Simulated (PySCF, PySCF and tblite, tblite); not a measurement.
# C7H10O: conformers and averaged spectra

Aim: find the conformers of C7H10O (`O=C[C@@]12CCC[C@@H]1C2`), weigh them, and average their properties.

Programs: PySCF 2.14.0 with density-fitted response routines of our own, and tblite 0.8.0. All values are computed, except where a source is named. Atoms count from 0 throughout.

### Step 1. The starting structure

18 atoms, charge 0, multiplicity 1; geometry from: MMFF94s geometry.

Bonds of the start (Å): C1–C2 1.50, C1–H8 1.10, C2–C3 1.50, C2–C6 1.51, C2–C7 1.53, C3–C4 1.53, C3–H10 1.10, C3–H9 1.11, C4–C5 1.54, C4–H11 1.09, C4–H12 1.09, C5–C6 1.50, C5–H13 1.10, C5–H14 1.10, C6–C7 1.51, C6–H15 1.07, C7–H16 1.08, C7–H17 1.09, O0–C1 1.22.

### Step 2. GFN2-xTB relaxation, conformer 1

Job settings and geometry (Å):

```
{"job": {"xc": "GFN2-xTB", "basis": "xTB", "kind": "relax"}, "charge": 0, "multiplicity": 1}
O     -1.796800    -1.462100    -1.794700
C     -1.907100    -1.018800    -0.663600
C     -0.744700    -0.360000     0.020800
C      0.482500    -1.173500     0.313400
C      1.638000    -0.177600     0.408500
C      1.212500     0.979200    -0.514200
C     -0.282200     0.988600    -0.466700
C     -1.032900     0.899200     0.839400
H     -2.827200    -1.115200    -0.067400
H      0.370800    -1.743900     1.259300
H      0.666100    -1.894400    -0.492600
H      1.737800     0.183100     1.433100
H      2.592900    -0.612800     0.119300
H      1.554100     0.789200    -1.540900
H      1.638000     1.940800    -0.177600
H     -0.753900     1.449400    -1.308700
H     -0.505900     1.050400     1.770400
H     -2.050800     1.284800     0.850600
```

The run is started by

```sh
> OMP_NUM_THREADS=1 python ens_run.py task.json out
```

This one command runs the whole study; its stages follow in the order run.

The program printed:

```text
step      E/eV     max force
  0    -656.19947    1.788
  1    -656.25390    1.809
  2    -656.27788    0.516
  3    -656.28791    0.270
  4    -656.29745    0.190
  5    -656.30322    0.240
  6    -656.30728    0.207
  7    -656.31060    0.165
  8    -656.31368    0.162
  9    -656.31689    0.184
 10    -656.32045    0.194
 11    -656.32464    0.181
 12    -656.32973    0.179
 13    -656.33624    0.215
 14    -656.34455    0.253
 15    -656.35350    0.240
 16    -656.36100    0.228
 17    -656.36745    0.263
 18    -656.37312    0.368
 19    -656.37895    0.551
 20    -656.38727    0.310
 21    -656.39990    0.243
 22    -656.41058    0.274
 23    -656.42849    0.637
 24    -656.44453    0.605
 25    -656.46112    0.491
 26    -656.48141    0.384
 27    -656.49145    0.413
 28    -656.50489    0.329
 29    -656.51201    0.362
 30    -656.51916    0.195
 31    -656.52475    0.362
 32    -656.53113    0.206
 33    -656.53543    0.149
 34    -656.53697    0.121
 35    -656.53951    0.110
 36    -656.54200    0.124
 37    -656.54404    0.105
 38    -656.54512    0.081
 39    -656.54590    0.120
 40    -656.54663    0.100
 41    -656.54760    0.081
 42    -656.54807    0.064
 43    -656.54876    0.062
 44    -656.54938    0.064
 45    -656.55007    0.059
 46    -656.55061    0.050
 47    -656.55100    0.044
 48    -656.55126    0.032
 49    -656.55126    0.032
 50    -656.55135    0.028
 51    -656.55153    0.043
 52    -656.55158    0.035
 53    -656.55164    0.033
 54    -656.55172    0.017
 55    -656.55175    0.016
 56    -656.55180    0.016
 57    -656.55183    0.016
 58    -656.55187    0.017
 59    -656.55191    0.017
 60    -656.55197    0.023
 61    -656.55203    0.020
 62    -656.55207    0.015
 63    -656.55211    0.016
 64    -656.55215    0.018
 65    -656.55219    0.022
 66    -656.55222    0.016
 67    -656.55225    0.011
 68    -656.55227    0.010
 69    -656.55229    0.013
 70    -656.55230    0.012
 71    -656.55232    0.009
 72    -656.55233    0.011
 73    -656.55235    0.009
 74    -656.55236    0.009
 75    -656.55237    0.008
 76    -656.55238    0.007
 77    -656.55239    0.008
 78    -656.55240    0.008
 79    -656.55240    0.004
 80    -656.55241    0.004
 81    -656.55241    0.004
 82    -656.55241    0.004
```

Gain 0.353 eV; displacement 0.37 Å root mean square.

**GFN2-xTB relaxation, conformer 2**

Job settings and geometry (Å):

```
{"job": {"xc": "GFN2-xTB", "basis": "xTB", "kind": "relax"}, "charge": 0, "multiplicity": 1}
O      2.789900     0.933500     0.938100
C      1.955200     0.051500     1.120400
C      0.789500    -0.157000     0.240200
C     -0.350200    -1.037700     0.712700
C     -1.595500    -0.597100    -0.047100
C     -1.350100     0.880800    -0.379100
C      0.147600     1.013400    -0.472900
C      0.986700     0.042400    -1.255700
H      2.064600    -0.659800     1.974400
H     -0.135000    -2.105200     0.555900
H     -0.512400    -0.893300     1.793100
H     -1.676800    -1.171100    -0.985100
H     -2.524500    -0.751700     0.517700
H     -1.713300     1.512200     0.435200
H     -1.844100     1.190800    -1.302000
H      0.517300     2.014500    -0.300500
H      0.494300    -0.637000    -1.946900
H      1.947900     0.377100    -1.610200
```

The program printed:

```text
step      E/eV     max force
  0    -656.42375    1.668
  1    -656.45296    1.946
  2    -656.48123    0.385
  3    -656.49082    0.271
  4    -656.50910    0.304
  5    -656.51326    0.162
  6    -656.51682    0.139
  7    -656.51882    0.132
  8    -656.52074    0.096
  9    -656.52188    0.080
 10    -656.52308    0.103
 11    -656.52448    0.115
 12    -656.52608    0.100
 13    -656.52754    0.091
 14    -656.52879    0.092
 15    -656.52994    0.092
 16    -656.53092    0.075
 17    -656.53160    0.051
 18    -656.53206    0.051
 19    -656.53246    0.051
 20    -656.53285    0.055
 21    -656.53322    0.047
 22    -656.53361    0.043
 23    -656.53404    0.052
 24    -656.53454    0.059
 25    -656.53504    0.070
 26    -656.53550    0.072
 27    -656.53599    0.066
 28    -656.53656    0.061
 29    -656.53718    0.076
 30    -656.53774    0.065
 31    -656.53817    0.043
 32    -656.53847    0.036
 33    -656.53847    0.036
 34    -656.53859    0.032
 35    -656.53875    0.041
 36    -656.53881    0.038
 37    -656.53889    0.019
 38    -656.53894    0.015
 39    -656.53898    0.019
 40    -656.53902    0.018
 41    -656.53904    0.012
 42    -656.53906    0.011
 43    -656.53909    0.013
 44    -656.53910    0.011
 45    -656.53912    0.010
 46    -656.53913    0.011
 47    -656.53914    0.012
 48    -656.53916    0.015
 49    -656.53919    0.017
 50    -656.53922    0.015
 51    -656.53925    0.012
 52    -656.53928    0.013
 53    -656.53931    0.013
 54    -656.53932    0.011
 55    -656.53934    0.010
 56    -656.53935    0.008
 57    -656.53936    0.006
 58    -656.53936    0.005
 59    -656.53937    0.006
 60    -656.53937    0.007
 61    -656.53938    0.007
 62    -656.53938    0.005
 63    -656.53939    0.004
 64    -656.53939    0.006
 65    -656.53939    0.006
 66    -656.53940    0.005
 67    -656.53940    0.003
```

The energy fell by 0.116 eV, and the atoms moved 0.10 Å (root mean square).

### Step 3. GFN2-xTB relaxation, conformer 3

Job settings and geometry (Å):

```
{"job": {"xc": "GFN2-xTB", "basis": "xTB", "kind": "relax"}, "charge": 0, "multiplicity": 1}
O      2.786300    -1.436400     0.254300
C      1.892000    -0.763000     0.773500
C      0.810400    -0.173200    -0.020500
C     -0.193800    -1.081100    -0.713700
C     -1.541100    -0.711700    -0.071700
C     -1.440700     0.790200     0.204400
C      0.020700     1.008000     0.505600
C      1.020600     1.223400    -0.591500
H      1.873700    -0.592500     1.872000
H     -0.206800    -0.910500    -1.782000
H      0.027300    -2.148900    -0.539000
H     -2.392800    -0.962400    -0.719900
H     -1.667200    -1.249100     0.878000
H     -2.069200     1.075300     1.046500
H     -1.740600     1.385300    -0.666300
H      0.221000     1.392000     1.509900
H      0.654200     1.430800    -1.593400
H      1.937200     1.730100    -0.357800
```

The program printed:

```text
step      E/eV     max force
  0    -656.12306    2.714
  1    -656.14838    3.211
  2    -656.20672    0.404
  3    -656.21428    0.269
  4    -656.22931    0.267
  5    -656.23388    0.208
  6    -656.23862    0.184
  7    -656.24218    0.193
  8    -656.24603    0.205
  9    -656.24994    0.212
 10    -656.25481    0.204
 11    -656.26047    0.229
 12    -656.26739    0.222
 13    -656.27650    0.247
 14    -656.28905    0.363
 15    -656.30440    0.390
 16    -656.31909    0.264
 17    -656.32799    0.581
 18    -656.33361    0.679
 19    -656.34542    0.295
 20    -656.35835    0.389
 21    -656.37298    0.591
 22    -656.38709    0.555
 23    -656.40261    0.508
 24    -656.41380    0.359
 25    -656.40460    1.305
 26    -656.42973    0.274
 27    -656.43749    0.217
 28    -656.45819    0.736
 29    -656.46386    0.209
 30    -656.46760    0.191
 31    -656.47502    0.258
 32    -656.47663    0.099
 33    -656.47877    0.095
 34    -656.48033    0.089
 35    -656.48131    0.069
 36    -656.48224    0.080
 37    -656.48303    0.099
 38    -656.48367    0.090
 39    -656.48433    0.081
 40    -656.48514    0.069
 41    -656.48604    0.075
 42    -656.48689    0.067
 43    -656.48757    0.088
 44    -656.48812    0.073
 45    -656.48858    0.084
 46    -656.48897    0.051
 47    -656.48931    0.046
 48    -656.48954    0.049
 49    -656.48978    0.038
 50    -656.48978    0.038
 51    -656.48986    0.042
 52    -656.49001    0.024
 53    -656.49007    0.024
 54    -656.49024    0.026
 55    -656.49038    0.030
 56    -656.49056    0.030
 57    -656.49072    0.028
 58    -656.49086    0.025
 59    -656.49096    0.023
 60    -656.49105    0.026
 61    -656.49115    0.030
 62    -656.49126    0.025
 63    -656.49134    0.021
 64    -656.49140    0.015
 65    -656.49143    0.013
 66    -656.49146    0.013
 67    -656.49149    0.013
 68    -656.49152    0.012
 69    -656.49154    0.011
 70    -656.49156    0.014
 71    -656.49158    0.017
 72    -656.49159    0.012
 73    -656.49161    0.010
 74    -656.49162    0.009
 75    -656.49163    0.011
 76    -656.49164    0.011
 77    -656.49165    0.008
 78    -656.49166    0.005
 79    -656.49166    0.005
 80    -656.49167    0.005
 81    -656.49167    0.004
```

Gain 0.369 eV; displacement 0.35 Å root mean square.

**GFN2-xTB relaxation, conformer 4**

Job settings and geometry (Å):

```
{"job": {"xc": "GFN2-xTB", "basis": "xTB", "kind": "relax"}, "charge": 0, "multiplicity": 1}
O      2.740400     0.980100    -0.827400
C      1.813300     1.236400    -0.058000
C      0.753000     0.237700     0.264200
C     -0.503900     0.715600     0.980200
C     -1.638600     0.446000    -0.001200
C     -1.217000    -0.810600    -0.773700
C      0.287000    -0.724700    -0.805600
C      1.121000    -1.223500     0.351000
H      1.758300     2.200600     0.469000
H     -0.655700     0.124800     1.910000
H     -0.465200     1.765200     1.261200
H     -2.614300     0.334100     0.479800
H     -1.707900     1.291500    -0.698700
H     -1.636800    -0.825000    -1.780200
H     -1.540600    -1.705200    -0.242400
H      0.714800    -0.674800    -1.780200
H      0.644000    -1.842200     1.105400
H      2.139500    -1.519700     0.134900
```

The program printed:

```text
step      E/eV     max force
  0    -656.34320    2.139
  1    -656.39136    2.350
  2    -656.42790    0.299
  3    -656.43611    0.275
  4    -656.44968    0.193
  5    -656.45377    0.152
  6    -656.45719    0.133
  7    -656.45962    0.124
  8    -656.46168    0.089
  9    -656.46275    0.064
 10    -656.46343    0.066
 11    -656.46410    0.069
 12    -656.46494    0.083
 13    -656.46587    0.085
 14    -656.46681    0.073
 15    -656.46771    0.092
 16    -656.46852    0.086
 17    -656.46921    0.067
 18    -656.46980    0.059
 19    -656.47037    0.064
 20    -656.47094    0.076
 21    -656.47145    0.060
 22    -656.47187    0.049
 23    -656.47224    0.054
 24    -656.47261    0.057
 25    -656.47300    0.051
 26    -656.47340    0.055
 27    -656.47381    0.047
 28    -656.47423    0.050
 29    -656.47460    0.047
 30    -656.47489    0.044
 31    -656.47513    0.047
 32    -656.47535    0.039
 33    -656.47535    0.039
 34    -656.47546    0.035
 35    -656.47559    0.048
 36    -656.47564    0.030
 37    -656.47569    0.022
 38    -656.47576    0.014
 39    -656.47579    0.016
 40    -656.47583    0.019
 41    -656.47585    0.013
 42    -656.47588    0.011
 43    -656.47590    0.010
 44    -656.47593    0.013
 45    -656.47595    0.016
 46    -656.47597    0.014
 47    -656.47600    0.016
 48    -656.47603    0.012
 49    -656.47605    0.012
 50    -656.47607    0.011
 51    -656.47610    0.013
 52    -656.47613    0.013
 53    -656.47615    0.010
 54    -656.47616    0.010
 55    -656.47617    0.009
 56    -656.47619    0.011
 57    -656.47620    0.011
 58    -656.47622    0.009
 59    -656.47623    0.009
 60    -656.47624    0.009
 61    -656.47625    0.008
 62    -656.47626    0.007
 63    -656.47627    0.008
 64    -656.47628    0.009
 65    -656.47629    0.008
 66    -656.47630    0.006
 67    -656.47630    0.003
```

Relaxing gained 0.133 eV and moved the atoms by 0.09 Å on average (rms).

### Step 4. Shieldings, conformer 1: KT2/pcSseg-1 in dichloromethane

Job settings and geometry (Å):

```
{"job": {"xc": "KT2", "basis": "pcSseg-1", "solvent": "dichloromethane", "kind": "nmr", "pop": true}, "charge": 0, "multiplicity": 1}
O     -1.914893    -2.183420    -1.039187
C     -1.879693    -1.034827    -0.678644
C     -0.747819    -0.382170    -0.022494
C      0.505410    -1.189013     0.256900
C      1.631724    -0.154924     0.382219
C      1.193002     1.044655    -0.469189
C     -0.317881     1.019139    -0.440361
C     -0.993988     0.818452     0.866930
H     -2.747573    -0.359872    -0.838696
H      0.406889    -1.797860     1.155935
H      0.676078    -1.860795    -0.586084
H      1.748735     0.148354     1.422977
H      2.586944    -0.556725     0.048531
H      1.531213     0.926805    -1.500289
H      1.594239     1.983890    -0.085904
H     -0.843853     1.541256    -1.226994
H     -0.422283     0.885644     1.778229
H     -2.015009     1.157729     0.964465
```

The program printed:

```text
coarse grid: 14888 points
cycle   1  E = -353.6569872443  dE =  1.121e+00  |g| = 9.038e-01  |ddm| = 3.915e+00
cycle   2  E = -352.9293726573  dE =  7.276e-01  |g| = 2.012e+00  |ddm| = 4.100e+00
cycle   3  E = -353.8037942619  dE = -8.744e-01  |g| = 3.182e-01  |ddm| = 3.543e+00
cycle   4  E = -353.8252682972  dE = -2.147e-02  |g| = 1.318e-01  |ddm| = 4.923e-01
cycle   5  E = -353.8291690306  dE = -3.901e-03  |g| = 3.534e-02  |ddm| = 1.954e-01
cycle   6  E = -353.8294485949  dE = -2.796e-04  |g| = 1.037e-02  |ddm| = 5.525e-02
cycle   7  E = -353.8294743215  dE = -2.573e-05  |g| = 2.550e-03  |ddm| = 1.283e-02
cycle   8  E = -353.8294756484  dE = -1.327e-06  |g| = 1.016e-03  |ddm| = 3.484e-03
final grid: 143384 points
cycle   9  E = -353.8703260814  dE = -3.284e-04  |g| = 1.452e-02  |ddm| = 8.300e-02
cycle  10  E = -353.8702640213  dE =  6.206e-05  |g| = 2.083e-02  |ddm| = 3.615e-02
cycle  11  E = -353.8703751854  dE = -1.112e-04  |g| = 3.698e-03  |ddm| = 2.597e-02
cycle  12  E = -353.8703778391  dE = -2.654e-06  |g| = 1.345e-03  |ddm| = 6.115e-03
cycle  13  E = -353.8703781519  dE = -3.128e-07  |g| = 4.740e-04  |ddm| = 1.644e-03
cycle  14  E = -353.8703781997  dE = -4.779e-08  |g| = 7.798e-05  |ddm| = 3.732e-04
cycle  15  E = -353.8703782010  dE = -1.330e-09  |g| = 3.359e-05  |ddm| = 9.712e-05
cycle  16  E = -353.8703782013  dE = -2.742e-10  |g| = 4.215e-06  |ddm| = 3.392e-05
converged SCF energy = -353.8703782013

GIAO shielding tensors (ppm)
atom      isotropic    diamagn.    paramagn.     s11        s22        s33       span
  0 O     -230.771     400.930    -631.701   -693.676   -348.451    349.816   1043.492
  1 C       -8.913     243.135    -252.048   -102.364     -4.437     80.061    182.426
  2 C      137.590     261.279    -123.689     71.072    130.952    210.745    139.674
  3 C      157.461     246.179     -88.719    135.252    167.208    169.921     34.669
  4 C      161.464     250.201     -88.738    132.654    170.492    181.245     48.590
  5 C      153.965     247.307     -93.342    128.983    162.176    170.736     41.753
  6 C      152.465     252.752    -100.287    113.755    155.990    187.651     73.896
  7 C      167.737     253.416     -85.678    151.521    171.066    180.626     29.105
  8 H       22.453      28.226      -5.773     19.113     19.395     28.851      9.738
  9 H       29.920      30.258      -0.338     25.622     27.074     37.062     11.440
 10 H       29.298      31.792      -2.494     23.879     27.871     36.145     12.266
 11 H       30.080      31.045      -0.965     26.327     26.826     37.087     10.760
 12 H       29.726      29.335       0.390     24.629     27.187     37.361     12.732
 13 H       29.595      30.446      -0.851     24.692     27.112     36.982     12.290
 14 H       29.542      29.111       0.432     24.752     26.867     37.008     12.256
 15 H       29.488      32.796      -3.308     23.138     26.875     38.450     15.312
 16 H       30.464      32.107      -1.643     23.955     30.313     37.124     13.169
 17 H       30.232      31.832      -1.600     24.731     26.139     39.827     15.096
```

Wall time 46 s (1 thread of AMD EPYC, shared host); peak memory 0.75 GiB.

Key values: HOMO -5.93 eV, LUMO -1.56 eV; dipole 4.12 D.

### Step 5. Single-point energy, conformer 1: PBE0/def2-SVP in dichloromethane

Changed since step 4:

```diff
@@ -1,2 +1,2 @@
-{"job": {"xc": "KT2", "basis": "pcSseg-1", "solvent": "dichloromethane", "kind": "nmr", "pop": true}, "charge": 0, "multiplicity": 1}
+{"job": {"xc": "PBE0", "basis": "def2-SVP", "solvent": "dichloromethane", "kind": "sp"}, "charge": 0, "multiplicity": 1}
 O     -1.914893    -2.183420    -1.039187
```

The program printed:

```text
coarse grid: 14888 points
cycle   1  E = -347.1382191396  dE =  1.295e+00  |g| = 7.402e-01  |ddm| = 4.585e+00
cycle   2  E = -346.8772324722  dE =  2.610e-01  |g| = 1.374e+00  |ddm| = 2.912e+00
cycle   3  E = -347.2495287807  dE = -3.723e-01  |g| = 1.273e-01  |ddm| = 2.190e+00
cycle   4  E = -347.2529733688  dE = -3.445e-03  |g| = 5.719e-02  |ddm| = 2.363e-01
cycle   5  E = -347.2537444040  dE = -7.710e-04  |g| = 1.112e-02  |ddm| = 8.688e-02
cycle   6  E = -347.2537723706  dE = -2.797e-05  |g| = 3.158e-03  |ddm| = 1.637e-02
cycle   7  E = -347.2537744953  dE = -2.125e-06  |g| = 8.078e-04  |ddm| = 4.657e-03
final grid: 143384 points
cycle   8  E = -347.3126171355  dE = -3.916e-05  |g| = 1.240e-02  |ddm| = 6.601e-02
cycle   9  E = -347.3125527114  dE =  6.442e-05  |g| = 2.173e-02  |ddm| = 4.117e-02
cycle  10  E = -347.3126513084  dE = -9.860e-05  |g| = 2.193e-03  |ddm| = 2.821e-02
cycle  11  E = -347.3126523653  dE = -1.057e-06  |g| = 2.903e-04  |ddm| = 2.538e-03
cycle  12  E = -347.3126523827  dE = -1.737e-08  |g| = 9.982e-05  |ddm| = 5.274e-04
cycle  13  E = -347.3126523850  dE = -2.247e-09  |g| = 2.658e-05  |ddm| = 1.380e-04
cycle  14  E = -347.3126523851  dE = -1.654e-10  |g| = 6.950e-06  |ddm| = 3.840e-05
converged SCF energy = -347.3126523851
```

It took 23 s on 1 thread of AMD EPYC, shared host; peak memory 0.64 GiB.

This run: HOMO -7.23 eV, LUMO -0.36 eV; dipole 3.96 D.

[end of part 1 of 4]
